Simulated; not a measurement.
# A spherical quantum dot from 1 to 9 electrons

Aim: add electrons one at a time to a parabolic well with ω = 3.71 hartree*, with a point charge of +1 at the centre, try the lowest free levels for each, keep the configuration of least energy, and see where shells close.

Program: a radial solver, version 2. Model: non-relativistic spin-polarised Kohn-Sham, PBE, spherically averaged shells. All values are calculated.

## 1. The model

```
well                     : a parabolic well with ω = 3.71 hartree*, with a point charge of +1 at the centre
functional               : PBE
levels                   : named by radial order: 1s, 1p, 1d, 2s, 1f and so on
units                    : effective atomic units, hartree* and bohr*
configuration carried in : none
```

## 2. 1 electrons

Next run: add 1s up. Settings:

```ini
kind = parabolic
xc = PBE
omega = 3.71  # hartree
z = 1  # e
electrons = 1
background = 0  # e
configuration = 1s(up 1, down 0)
```

Run with:

```bash
$ python run_model.py task.json out
```

task.json names the series; the program runs every candidate in turn, and a move starts from the lowest state found so far. In the records, mag is the spin moment and err the last SCF error; their hartree and bohr are effective units.

From the run's result record (rounded, not every field):

```text
{
  "status": "converged",
  "energy_total [hartree]": 3.24429171,
  "energy_kinetic [hartree]": 3.50204,
  "energy_external [hartree]": -0.283933,
  "energy_hartree [hartree]": 0.8681095,
  "energy_xc [hartree]": -0.8419252,
  "energy_background [hartree]": 0.0,
  "orbitals [level, occupation, hartree, mean radius in bohr]": [
    ["1s up", 1, 3.87162, 0.52105]
  ],
  "r2_mean [bohr^2]": 0.3271907,
  "mag [bohr magneton]": 1,
  "err": 1.3e-10
}
```

Kept: 1s(up 1, down 0).

## 3. N = 2

Next run: add 1s down. Settings:

```ini
kind = parabolic
xc = PBE
omega = 3.71  # hartree
z = 1  # e
electrons = 2
background = 0  # e
configuration = 1s2
```

From the run's result record (rounded, not every field):

```text
{
  "status": "converged",
  "energy_total [hartree]": 8.1464033,
  "energy_kinetic [hartree]": 6.440714,
  "energy_external [hartree]": 0.03392135,
  "energy_hartree [hartree]": 3.326401,
  "energy_xc [hartree]": -1.654633,
  "energy_background [hartree]": 0.0,
  "orbitals [level, occupation, hartree, mean radius in bohr]": [
    ["1s up", 1, 5.49896, 0.543356],
    ["1s down", 1, 5.49896, 0.543356]
  ],
  "r2_mean [bohr^2]": 0.3545449,
  "mag [bohr magneton]": 0,
  "err": 1.9e-09
}
```

Next run: add 1p up. Changed: configuration = 1s(up 1, down 0) 1p(up 1, down 0).

Result:

```text
{
  "status": "converged",
  "energy_total [hartree]": 12.1415627,
  "energy_kinetic [hartree]": 8.195655,
  "energy_external [hartree]": 2.824354,
  "energy_hartree [hartree]": 2.774528,
  "energy_xc [hartree]": -1.652974,
  "energy_background [hartree]": 0.0,
  "orbitals [level, occupation, hartree, mean radius in bohr]": [
    ["1s up", 1, 5.0395, 0.534426],
    ["1p up", 1, 9.38496, 0.761277]
  ],
  "r2_mean [bohr^2]": 0.4931128,
  "mag [bohr magneton]": 2,
  "err": 2.3e-10
}
```

| candidate | configuration | above the lowest (hartree*) |
| --- | --- | --- |
| add 1s down | 1s2 | lowest |
| add 1p up | 1s(up 1, down 0) 1p(up 1, down 0) | 4.00 |

The series goes on from 1s2.

## 4. N = 3

Next run: add 1p up. Settings:

```ini
kind = parabolic
xc = PBE
omega = 3.71  # hartree
z = 1  # e
electrons = 3
background = 0  # e
configuration = 1s2 1p(up 1, down 0)
```

From the run's result record (rounded, not every field):

```text
{
  "status": "converged",
  "energy_total [hartree]": 18.3150322,
  "energy_kinetic [hartree]": 10.80429,
  "energy_external [hartree]": 3.539888,
  "energy_hartree [hartree]": 6.428171,
  "energy_xc [hartree]": -2.457316,
  "energy_background [hartree]": 0.0,
  "orbitals [level, occupation, hartree, mean radius in bohr]": [
    ["1s up", 1, 6.62024, 0.556914],
    ["1p up", 1, 10.6431, 0.781609],
    ["1s down", 1, 6.75866, 0.552751]
  ],
  "r2_mean [bohr^2]": 0.4715154,
  "mag [bohr magneton]": 1,
  "err": 1.6e-09
}
```

Next run: add 2s up. Changed: configuration = 1s2 2s(up 1, down 0).

Result:

```text
{
  "status": "converged",
  "energy_total [hartree]": 21.508021,
  "energy_kinetic [hartree]": 12.81495,
  "energy_external [hartree]": 4.834849,
  "energy_hartree [hartree]": 6.293526,
  "energy_xc [hartree]": -2.435307,
  "energy_background [hartree]": 0.0,
  "orbitals [level, occupation, hartree, mean radius in bohr]": [
    ["1s up", 1, 6.60903, 0.555012],
    ["2s up", 1, 13.7647, 0.868414],
    ["1s down", 1, 6.71914, 0.557066]
  ],
  "r2_mean [bohr^2]": 0.5553505,
  "mag [bohr magneton]": 1,
  "err": 1.3e-09
}
```

| candidate | configuration | above the lowest (hartree*) |
| --- | --- | --- |
| add 1p up | 1s2 1p(up 1, down 0) | lowest |
| add 2s up | 1s2 2s(up 1, down 0) | 3.19 |

Lowest: 1s2 1p(up 1, down 0).

From the same record, its empty bound levels (hartree) and its density (bohr, e/bohr³):

```text
empty: [["1d up", 14.341], ["2s up", 13.892], ["1f up", 17.999], ["1p down", 10.828], ["1d down", 14.513], ["2s down", 13.994], ["1f down", 18.145]]
r: [0.02747, 0.09649, 0.1655, 0.2345, 0.3035, 0.3726, 0.4416, 0.5106, 0.5796, 0.6486, 0.7177, 0.7867, 0.8557, 0.9247, 0.9937, 1.063, 1.132, 1.201, 1.27, 1.339]
n: [4.446, 3.84, 3.288, 2.791, 2.345, 1.947, 1.593, 1.281, 1.01, 0.777, 0.5823, 0.4243, 0.2999, 0.2053, 0.136, 0.08701, 0.05389, 0.03225, 0.01864, 0.01039]
```

## 5. N = 4

Next run: add 1p up. Settings:

```ini
kind = parabolic
xc = PBE
omega = 3.71  # hartree
z = 1  # e
electrons = 4
background = 0  # e
configuration = 1s2 1p(up 2, down 0)
```

From the run's result record (rounded, not every field):

```text
{
  "status": "converged",
  "energy_total [hartree]": 29.450066,
  "energy_kinetic [hartree]": 14.95107,
  "energy_external [hartree]": 7.325119,
  "energy_hartree [hartree]": 10.57536,
  "energy_xc [hartree]": -3.401486,
  "energy_background [hartree]": 0.0,
  "orbitals [level, occupation, hartree, mean radius in bohr]": [
    ["1s up", 1, 7.76309, 0.568513],
    ["1p up", 2, 11.631, 0.793084],
    ["1s down", 1, 7.98888, 0.561803]
  ],
  "r2_mean [bohr^2]": 0.5390619,
  "mag [bohr magneton]": 2,
  "err": 4.9e-10
}
```

Next run: add 1p down. Changed: configuration = 1s2 1p(up 1, down 1).

Result:

```text
{
  "status": "converged",
  "energy_total [hartree]": 29.5946531,
  "energy_kinetic [hartree]": 14.91004,
  "energy_external [hartree]": 7.37368,
  "energy_hartree [hartree]": 10.56272,
  "energy_xc [hartree]": -3.251793,
  "energy_background [hartree]": 0.0,
  "orbitals [level, occupation, hartree, mean radius in bohr]": [
    ["1s up", 1, 7.85189, 0.566049],
    ["1p up", 1, 11.7455, 0.793884],
    ["1s down", 1, 7.85189, 0.566049],
    ["1p down", 1, 11.7455, 0.793884]
  ],
  "r2_mean [bohr^2]": 0.5404572,
  "mag [bohr magneton]": 0,
  "err": 1.8e-09
}
```

Next run: add 2s up. Changed: configuration = 1s2 1p(up 1, down 0) 2s(up 1, down 0).

Result:

```text
{
  "status": "converged",
  "energy_total [hartree]": 32.6231131,
  "energy_kinetic [hartree]": 16.96249,
  "energy_external [hartree]": 8.607202,
  "energy_hartree [hartree]": 10.36689,
  "energy_xc [hartree]": -3.313472,
  "energy_background [hartree]": 0.0,
  "orbitals [level, occupation, hartree, mean radius in bohr]": [
    ["1s up", 1, 7.72145, 0.56706],
    ["1p up", 1, 11.5981, 0.796161],
    ["2s up", 1, 14.7327, 0.872534],
    ["1s down", 1, 7.9524, 0.566751]
  ],
  "r2_mean [bohr^2]": 0.6017404,
  "mag [bohr magneton]": 2,
  "err": 1.3e-09
}
```

Next run: move 1p up to 1p down: the same state as a run above.

| candidate | configuration | above the lowest (hartree*) |
| --- | --- | --- |
| add 1p up | 1s2 1p(up 2, down 0) | lowest |
| add 1p down | 1s2 1p(up 1, down 1) | 0.145 |
| add 2s up | 1s2 1p(up 1, down 0) 2s(up 1, down 0) | 3.17 |
| move 1p up to 1p down | 1s2 1p(up 1, down 1) | 0.145 |

The series goes on from 1s2 1p(up 2, down 0).

## 6. N = 5

Next run: add 1p up. Settings:

```ini
kind = parabolic
xc = PBE
omega = 3.71  # hartree
z = 1  # e
electrons = 5
background = 0  # e
configuration = 1s2 1p(up 3, down 0)
```

From the run's result record (rounded, not every field):

```text
{
  "status": "converged",
  "energy_total [hartree]": 41.5803555,
  "energy_kinetic [hartree]": 18.88486,
  "energy_external [hartree]": 11.40311,
  "energy_hartree [hartree]": 15.72458,
  "energy_xc [hartree]": -4.432205,
  "energy_background [hartree]": 0.0,
  "orbitals [level, occupation, hartree, mean radius in bohr]": [
    ["1s up", 1, 8.89706, 0.579097],
    ["1p up", 3, 12.6298, 0.804402],
    ["1s down", 1, 9.18979, 0.570651]
  ],
  "r2_mean [bohr^2]": 0.5871478,
  "mag [bohr magneton]": 3,
  "err": 9.3e-10
}
```

Next run: add 1p down. Changed: configuration = 1s2 1p(up 2, down 1).

Result:

```text
{
  "status": "converged",
  "energy_total [hartree]": 41.8221701,
  "energy_kinetic [hartree]": 18.81956,
  "energy_external [hartree]": 11.48449,
  "energy_hartree [hartree]": 15.7003,
  "energy_xc [hartree]": -4.182174,
  "energy_background [hartree]": 0.0,
  "orbitals [level, occupation, hartree, mean radius in bohr]": [
    ["1s up", 1, 8.96497, 0.577461],
    ["1p up", 2, 12.7132, 0.805202],
    ["1s down", 1, 9.05489, 0.57491],
    ["1p down", 1, 12.8289, 0.805851]
  ],
  "r2_mean [bohr^2]": 0.5890594,
  "mag [bohr magneton]": 1,
  "err": 1.4e-09
}
```

Next run: add 2s up. Changed: configuration = 1s2 1p(up 2, down 0) 2s(up 1, down 0).

Result:

```text
{
  "status": "converged",
  "energy_total [hartree]": 44.7135741,
  "energy_kinetic [hartree]": 20.89825,
  "energy_external [hartree]": 12.66872,
  "energy_hartree [hartree]": 15.44992,
  "energy_xc [hartree]": -4.303306,
  "energy_background [hartree]": 0.0,
  "orbitals [level, occupation, hartree, mean radius in bohr]": [
    ["1s up", 1, 8.84601, 0.578064],
    ["1p up", 2, 12.5847, 0.806439],
    ["2s up", 1, 15.6941, 0.87845],
    ["1s down", 1, 9.15847, 0.576137]
  ],
  "r2_mean [bohr^2]": 0.6369559,
  "mag [bohr magneton]": 3,
  "err": 3.9e-10
}
```

Next run: move 1p up to 1p down: the same state as a run above.

| candidate | configuration | above the lowest (hartree*) |
| --- | --- | --- |
| add 1p up | 1s2 1p(up 3, down 0) | lowest |
| add 1p down | 1s2 1p(up 2, down 1) | 0.242 |
| add 2s up | 1s2 1p(up 2, down 0) 2s(up 1, down 0) | 3.13 |
| move 1p up to 1p down | 1s2 1p(up 2, down 1) | 0.242 |

The series goes on from 1s2 1p(up 3, down 0).

## 7. 6 electrons

Next run: add 1p down. Settings:

```ini
kind = parabolic
xc = PBE
omega = 3.71  # hartree
z = 1  # e
electrons = 6
background = 0  # e
configuration = 1s2 1p(up 3, down 1)
```

From the run's result record (rounded, not every field):

```text
{
  "status": "converged",
  "energy_total [hartree]": 55.0242665,
  "energy_kinetic [hartree]": 22.53566,
  "energy_external [hartree]": 15.88533,
  "energy_hartree [hartree]": 21.80058,
  "energy_xc [hartree]": -5.197295,
  "energy_background [hartree]": 0.0,
  "orbitals [level, occupation, hartree, mean radius in bohr]": [
    ["1s up", 1, 10.0701, 0.58789],
    ["1p up", 3, 13.6912, 0.816341],
    ["1s down", 1, 10.2303, 0.583612],
    ["1p down", 1, 13.892, 0.817636]
  ],
  "r2_mean [bohr^2]": 0.627742,
  "mag [bohr magneton]": 2,
  "err": 1.1e-09
}
```

Next run: add 2s up. Changed: configuration = 1s2 1p(up 3, down 0) 2s(up 1, down 0).

Result:

```text
{
  "status": "converged",
  "energy_total [hartree]": 57.793574,
  "energy_kinetic [hartree]": 24.6321,
  "energy_external [hartree]": 17.02608,
  "energy_hartree [hartree]": 21.50226,
  "energy_xc [hartree]": -5.366867,
  "energy_background [hartree]": 0.0,
  "orbitals [level, occupation, hartree, mean radius in bohr]": [
    ["1s up", 1, 9.96163, 0.588484],
    ["1p up", 3, 13.5748, 0.817036],
    ["2s up", 1, 16.645, 0.884877],
    ["1s down", 1, 10.337, 0.58535]
  ],
  "r2_mean [bohr^2]": 0.6667759,
  "mag [bohr magneton]": 4,
  "err": 9.1e-10
}
```

Next run: add 2s down. Changed: configuration = 1s2 1p(up 3, down 0) 2s(up 0, down 1).

Result:

```text
{
  "status": "converged",
  "energy_total [hartree]": 57.9722154,
  "energy_kinetic [hartree]": 24.58446,
  "energy_external [hartree]": 17.09602,
  "energy_hartree [hartree]": 21.47844,
  "energy_xc [hartree]": -5.186699,
  "energy_background [hartree]": 0.0,
  "orbitals [level, occupation, hartree, mean radius in bohr]": [
    ["1s up", 1, 10.0437, 0.59323],
    ["1p up", 3, 13.6147, 0.815449],
    ["1s down", 1, 10.2266, 0.582742],
    ["2s down", 1, 16.7818, 0.892357]
  ],
  "r2_mean [bohr^2]": 0.6679714,
  "mag [bohr magneton]": 2,
  "err": 5.1e-10
}
```

Next run: move 1p up to 1p down. Changed: configuration = 1s2 1p(up 2, down 2).

Result:

```text
{
  "status": "converged",
  "energy_total [hartree]": 55.1231797,
  "energy_kinetic [hartree]": 22.51046,
  "energy_external [hartree]": 15.91856,
  "energy_hartree [hartree]": 21.78937,
  "energy_xc [hartree]": -5.095206,
  "energy_background [hartree]": 0.0,
  "orbitals [level, occupation, hartree, mean radius in bohr]": [
    ["1s up", 1, 10.14, 0.586197],
    ["1p up", 2, 13.7767, 0.817022],
    ["1s down", 1, 10.14, 0.586197],
    ["1p down", 2, 13.7767, 0.817022]
  ],
  "r2_mean [bohr^2]": 0.6284074,
  "mag [bohr magneton]": 0,
  "err": 1e-09
}
```

| candidate | configuration | above the lowest (hartree*) |
| --- | --- | --- |
| add 1p down | 1s2 1p(up 3, down 1) | lowest |
| add 2s up | 1s2 1p(up 3, down 0) 2s(up 1, down 0) | 2.77 |
| add 2s down | 1s2 1p(up 3, down 0) 2s(up 0, down 1) | 2.95 |
| move 1p up to 1p down | 1s2 1p(up 2, down 2) | 0.0989 |

Kept: 1s2 1p(up 3, down 1).

From the same record, its empty bound levels (hartree) and its density (bohr, e/bohr³):

```text
empty: [["1d up", 17.09], ["2s up", 16.764], ["1f up", 20.517], ["1d down", 17.277], ["2s down", 16.883], ["1f down", 20.676]]
r: [0.03169, 0.1113, 0.191, 0.2706, 0.3502, 0.4299, 0.5095, 0.5891, 0.6688, 0.7484, 0.8281, 0.9077, 0.9873, 1.067, 1.147, 1.226, 1.306, 1.386, 1.465, 1.545]
n: [3.797, 3.306, 2.953, 2.69, 2.467, 2.247, 2.006, 1.738, 1.45, 1.158, 0.8815, 0.6387, 0.4395, 0.2871, 0.1777, 0.1052, 0.05877, 0.03118, 0.01584, 0.007574]
```

(Part 1 of 2 ends here.)
